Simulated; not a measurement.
**TlI: a single-point run**

Wanted: a converged single-point run for TlI, and a check of what comes out. The structure is shown as the input types it.

Computed with an electronic-structure code (density functional or hybrid calculation with the settings of its input, plane waves (as first typed), unless a step's input says otherwise).

## Step 1: The starting structure

The structure is cubic, space group Pm-3m (No. 221). Conventional cell: a = 4.186 Å, b = 4.186 Å, c = 4.186 Å, α = 90.00°, β = 90.00°, γ = 90.00°. Tl (site symmetry m-3m) has 8 I at 3.63 Å as nearest neighbours. I (site symmetry m-3m) has 8 Tl at 3.63 Å as nearest neighbours.

The cell carries a charge of +2 e.

Structure file:

```
Tl I
1.0
     4.18642    0.00000    0.00000
     0.00000    4.18642    0.00000
     0.00000    0.00000    4.18642
Tl I
1 1
Direct
  0.00000 0.00000 0.00000
  0.50000 0.50000 0.50000
```

## Step 2: The run

File input.yaml:

```yaml
crystal:
  lattice:
    - [4.1864248313, 0.0, 0.0]
    - [0.0, 4.1864248313, 0.0]
    - [0.0, 0.0, 4.1864248313]
  atoms:
    - { symbol: Tl, position: [0.0, 0.0, 0.0] }
    - { symbol: I, position: [0.5, 0.5, 0.5] }
kpoints:
  mp_grid: { grid: [4, 4, 4] }
hamiltonian:
  xc: pbesol
scf:
  occupations: { method: fixed }
  n_extra_bands: 4
  max_iter: 83
output:
  forces: true
  stress: true
  eigenvalues: true
total_charge: 2
```

Command:

```bash
> dft run input.yaml --threads 4 --pin off --max-ram 3686MiB --backend cpu --events-out ev --progress --plain --runs-dir out
```

Q: Will this input give a usable result? If not, why, and what should change?

This run ends as converged, with warnings (band overlap at count, metallic iterate, unresolved pair at count). Its log warns: «a fill by count may have filled part of one level: at k-index 9 the highest filled band, 3.916793 eV, and the lowest empty band, 3.916793 eV, stand 0.000e0 eV apart ...»

In the input, total_charge is 2. With this charge the calculation describes a differently charged system.

To check: delete total_charge (the default then holds).

Time and hardware: the run behind this (2 atoms in its input) took 4.8 s of wall time on 4 threads (processor not recorded). The program was a development build.
